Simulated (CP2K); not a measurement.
**CH2NOSn (SMILES O=C=[N][SnH2]): PM3**

Aim: the vertical electron affinity of CH2NOSn at PM3, from 2 runs. 

The results are computed with CP2K 2026.2.

3 further runs of the same task are left out: 3 set aside as unsound or not needed.

## (1) The molecule

CH2NOSn: 6 atoms, total charge 0, spin state doublet. As SMILES, `O=C=[N][SnH2]`. The shape is that of a PBE0-D4/def2-TZVP optimisation.

Bond lengths: O1–C2 1.169 Å, C2–N3 1.200 Å, N3–Sn4 2.028 Å, Sn4–H5 1.720 Å, Sn4–H6 1.722 Å. Angles: O1–C2–N3 177.0°, C2–N3–Sn4 143.1°, N3–Sn4–H5 103.3°, N3–Sn4–H6 104.0°, H5–Sn4–H6 112.0°.

## (2) A single-point energy at PM3

The input, mol.inp:

```
&GLOBAL
    PROJECT_NAME mol
    RUN_TYPE ENERGY
    PRINT_LEVEL MEDIUM
&END GLOBAL

&FORCE_EVAL
    METHOD QS
    &DFT
        CHARGE 0
        MULTIPLICITY 2
        UKS T
        &QS
            METHOD PM3
            EPS_DEFAULT 1.0E-10
            &SE
                &COULOMB
                    CUTOFF [angstrom] 50
                    RC_RANGE [angstrom] 0
                &END COULOMB
                &EXCHANGE
                    CUTOFF [angstrom] 50
                    RC_RANGE [angstrom] 0
                &END EXCHANGE
            &END SE
        &END QS
        &POISSON
            PERIODIC NONE
            POISSON_SOLVER ANALYTIC
        &END POISSON
        &SCF
            SCF_GUESS ATOMIC
            EPS_SCF 1.0E-07
            MAX_SCF 40
            &OT ON
                MINIMIZER DIIS
                PRECONDITIONER FULL_ALL
            &END OT
            &OUTER_SCF
                EPS_SCF 1.0E-07
                MAX_SCF 10
            &END OUTER_SCF
        &END SCF
        &PRINT
            &MOMENTS
                PERIODIC F
                REFERENCE COM
                MAX_MOMENT 1
            &END MOMENTS
            &MO_CUBES
                NLUMO 1
                NHOMO -1
                WRITE_CUBE F
            &END MO_CUBES
            &HIRSHFELD OFF
            &END HIRSHFELD
        &END PRINT
    &END DFT
    &SUBSYS
        &CELL
            ABC [angstrom] 19.2 19.8 19.3
            PERIODIC NONE
        &END CELL
        &COORD
            SCALED T
            O    0.58420313   0.40432323   0.58534974
            C    0.55811458   0.45121717   0.55930311
            N    0.53411458   0.50091414   0.53293005
            Sn   0.44676562   0.53847475   0.48809585
            H    0.47769792   0.57750000   0.41465026
            H    0.41579688   0.59567677   0.54779534
        &END COORD
    &END SUBSYS
&END FORCE_EVAL
```

The run is started by

```console
OMP_NUM_THREADS=1 cp2k.psmp -i mol.inp -o mol.out
```

Standard output:

```text
CP2K| version string:                                       CP2K version 2026.2
 CP2K| Input file name                                                   mol.inp

 GLOBAL| Basis set file name                                           BASIS_SET
 GLOBAL| Potential file name                                           POTENTIAL
 GLOBAL| Coordinate file name                                      __STD_INPUT__
 GLOBAL| Method name                                                        CP2K
 GLOBAL| Project name                                                        mol
 GLOBAL| Run type                                                         ENERGY
 GLOBAL| FFT library                                                       FFTW3
 GLOBAL| Diagonalization library                                       ScaLAPACK
 GLOBAL| Global print level                                               MEDIUM
 GLOBAL| Total number of message passing processes                             1
 GLOBAL| Number of threads for this process                                    1
 GLOBAL| CPU model name                                                  UNKNOWN

 CELL| Volume [angstrom^3]:                                          7337.088000
 CELL| Vector a [angstrom]:      19.200     0.000     0.000   |a| =    19.200000
 CELL| Vector b [angstrom]:       0.000    19.800     0.000   |b| =    19.800000
 CELL| Vector c [angstrom]:       0.000     0.000    19.300   |c| =    19.300000
 CELL| Angle (b,c), alpha [degree]:                                    90.000000
 CELL| Angle (a,c), beta  [degree]:                                    90.000000
 CELL| Angle (a,b), gamma [degree]:                                    90.000000
 CELL| Numerically orthorhombic:                                             YES
 CELL| Periodicity                                                          NONE

 GENERATE|  Preliminary Number of Bonds generated:                             0
 GENERATE|  Achieved consistency in connectivity generation.

                                   2008 - 2015

 SEMIEMPIRICAL|                             Coulomb Integral cutoff/taper values
 SEMIEMPIRICAL| Cutoff [a.u.]                                             94.486
 SEMIEMPIRICAL| Taper  [a.u.]                                             94.486
 SEMIEMPIRICAL| Range  [a.u.]                                              0.000

 SEMIEMPIRICAL|                            Exchange Integral cutoff/taper values
 SEMIEMPIRICAL| Cutoff [a.u.]                                             94.486
 SEMIEMPIRICAL| Taper  [a.u.]                                             94.486
 SEMIEMPIRICAL| Range  [a.u.]                                              0.000

 ATOMIC KIND INFORMATION

  1. Atomic kind: O                                     Number of atoms:       1

     Orbital Basis Set                                             Oxygen_STO-6G

       Number of orbital shell sets:                                           2
       Number of orbital shells:                                               2
       Number of primitive Cartesian functions:                               12
       Number of Cartesian basis functions:                                    4
       Number of spherical basis functions:                                    4
       Norm type:                                                              2

     AE Potential information for                                         Oxygen
       Gaussian exponent of the core charge distribution:               3.753049
       Electronic configuration (s p d ...):                       2   4   0   0

  2. Atomic kind: C                                     Number of atoms:       1

     Orbital Basis Set                                             Carbon_STO-6G

       Number of orbital shell sets:                                           2
       Number of orbital shells:                                               2
       Number of primitive Cartesian functions:                               12
       Number of Cartesian basis functions:                                    4
       Number of spherical basis functions:                                    4
       Norm type:                                                              2

     AE Potential information for                                         Carbon
       Gaussian exponent of the core charge distribution:               3.373250
       Electronic configuration (s p d ...):                       2   2   0   0

  3. Atomic kind: N                                     Number of atoms:       1

     Orbital Basis Set                                           Nitrogen_STO-6G

       Number of orbital shell sets:                                           2
       Number of orbital shells:                                               2
       Number of primitive Cartesian functions:                               12
       Number of Cartesian basis functions:                                    4
       Number of spherical basis functions:                                    4
       Norm type:                                                              2

     AE Potential information for                                       Nitrogen
       Gaussian exponent of the core charge distribution:               3.555556
       Electronic configuration (s p d ...):                       2   3   0   0

  4. Atomic kind: Sn                                    Number of atoms:       1

     Orbital Basis Set                                                Tin_STO-6G

[... 98 lines left out ...]
 Number of orbital functions:                                                 18
 Number of independent orbital functions:                                     18

 SCF WAVEFUNCTION OPTIMIZATION

  ----------------------------------- OT ---------------------------------------
  Minimizer      : DIIS                : direct inversion
                                         in the iterative subspace
                                         using   7 DIIS vectors
                                         safer DIIS on
  Preconditioner : FULL_ALL            : diagonalization, state selective
  Precond_solver : DEFAULT
  stepsize       :    0.15000000                  energy_gap     :    0.08000000
  eps_taylor     :   0.10000E-15                  max_taylor     :             4
  ----------------------------------- OT ---------------------------------------

  Step     Update method      Time    Convergence         Total energy    Change
  ------------------------------------------------------------------------------
     1 OT DIIS     0.15E+00    0.0     0.21044179       -21.4920340679 -2.15E+01
     2 OT DIIS     0.15E+00    0.0     0.15176280       -23.2830948552 -1.79E+00
     3 OT DIIS     0.15E+00    0.0     0.09616225       -24.0203430621 -7.37E-01
[... 36 lines of this table left out ...]
    40 OT DIIS     0.15E+00    0.0     0.00048044       -25.1740540057 -1.18E-04

  Leaving inner SCF loop after reaching    40 steps.

  Core-core repulsion energy [eV]:                           1016.78516063029019
  Core Hamiltonian energy [eV]:                             -1088.44202932939311
  Two-electron integral energy [eV]:                        -1226.72795615178120
  Electronic energy [eV]:                                   -1701.80600740528371

  Total energy [eV]:                                         -685.02084677499352

  Atomic reference energy [eV]:                               685.76327789508719
  Heat of formation [kcal/mol]:                                17.12086971329296

  outer SCF iter =    1 RMS gradient =   0.48E-03 energy =        -25.1740540057

  ----------------------------------- OT ---------------------------------------
  Minimizer      : DIIS                : direct inversion
                                         in the iterative subspace
                                         using   7 DIIS vectors
                                         safer DIIS on
  Preconditioner : FULL_ALL            : diagonalization, state selective
  Precond_solver : DEFAULT
  stepsize       :    0.15000000                  energy_gap     :    0.08000000
  eps_taylor     :   0.10000E-15                  max_taylor     :             4
  ----------------------------------- OT ---------------------------------------

  Step     Update method      Time    Convergence         Total energy    Change
  ------------------------------------------------------------------------------
     1 OT DIIS     0.15E+00    0.0     0.00051890       -25.1741148000 -6.08E-05
     2 OT DIIS     0.15E+00    0.0     0.00044579       -25.1741289691 -1.42E-05
     3 OT DIIS     0.15E+00    0.0     0.00020809       -25.1741687043 -3.97E-05
[... 14 lines of this table left out ...]
    18 OT DIIS     0.15E+00    0.0     0.00000009       -25.1741890507 -1.36E-12

  *** SCF run converged in    18 steps ***

  Core-core repulsion energy [eV]:                           1016.78516063029019
  Core Hamiltonian energy [eV]:                             -1088.43275092376939
  Two-electron integral energy [eV]:                        -1226.75386248643531
  Electronic energy [eV]:                                   -1701.80968216698693

  Total energy [eV]:                                         -685.02452153669685

  Atomic reference energy [eV]:                               685.76327789508719
  Heat of formation [kcal/mol]:                                17.03612768854959

  outer SCF iter =    2 RMS gradient =   0.89E-07 energy =        -25.1741890507
  outer SCF loop converged in   2 iterations or   58 steps

 POPULATION ANALYSIS

 # Atom  Element  Kind  Atomic population (alpha,beta)   Net charge  Spin moment
      1     O        1           3.159066     3.102363    -0.261429     0.056703
      2     C        2           1.842779     1.832008     0.325213     0.010771
      3     N        3           2.744777     2.683455    -0.428232     0.061322
      4     Sn       4           2.021532     1.313011     0.665457     0.708521
      5     H        5           0.614061     0.534305    -0.148366     0.079756
      6     H        5           0.617784     0.534858    -0.152642     0.082927
 # Total charge and spin        11.000000    10.000000     0.000000

 SE_DIPOLE| Dipole type                                             non-periodic
 SE_DIPOLE| Moment [a.u.]           0.91672582      -0.39289100       0.49580737
 SE_DIPOLE| Moment [Debye]          2.33008440      -0.99862921       1.26021651
 SE_DIPOLE| Derivative [a.u.]       0.00000000       0.00000000       0.00000000

 *** WARNING in qs_scf_post_se.F:140 :: Printing of MO cube files not ***
 *** implemented for Semi-Empirical method.                           ***

 ENERGY| Total FORCE_EVAL ( QS ) energy [hartree]            -25.174189050721409

 MEMORY| Estimated peak process memory [MiB]                                 139

 -------------------------------------------------------------------------------
 ----                             MULTIGRID INFO                            ----
 -------------------------------------------------------------------------------
 total grid count     :          2970              cutoff [a.u.]            1.00

 -------------------------------------------------------------------------------
 -                                                                             -
 -                                T I M I N G                                  -
 -                                                                             -
 -------------------------------------------------------------------------------
 SUBROUTINE                       CALLS  ASD         SELF TIME        TOTAL TIME
                                MAXIMUM       AVERAGE  MAXIMUM  AVERAGE  MAXIMUM
 CP2K                                 1  1.0    0.002    0.002    0.643    0.643
 qs_energies                          1  2.0    0.000    0.000    0.637    0.637
 scf_env_do_scf                       1  3.0    0.000    0.000    0.635    0.635
 scf_env_do_scf_inner_loop           58  4.0    0.002    0.002    0.622    0.622
 qs_scf_new_mos                      58  5.0    0.000    0.000    0.576    0.576
 qs_scf_loop_do_ot                   58  6.0    0.000    0.000    0.576    0.576
 ot_scf_mini                         58  7.0    0.000    0.000    0.551    0.551
 dbcsr_multiply_generic            2542 10.3    0.032    0.032    0.499    0.499
 ot_mini                             58  8.0    0.000    0.000    0.389    0.389
 qs_ot_get_derivative               116  9.0    0.000    0.000    0.305    0.305
 make_m2s                          5084 11.3    0.016    0.016    0.217    0.217
 qs_ot_get_derivative_diag           78 10.0    0.001    0.001    0.160    0.160
 multiply_cannon                   2542 11.3    0.080    0.080    0.131    0.131
 make_images                       5084 12.3    0.042    0.042    0.116    0.116
 qs_ot_get_p                        120  7.9    0.000    0.000    0.114    0.114
 -------------------------------------------------------------------------------

 -------------------------------------------------------------------------------
```

Wall time 0.82 s (1 thread of Arm Neoverse V2, shared host).

(Continued in part 2 of 2.)
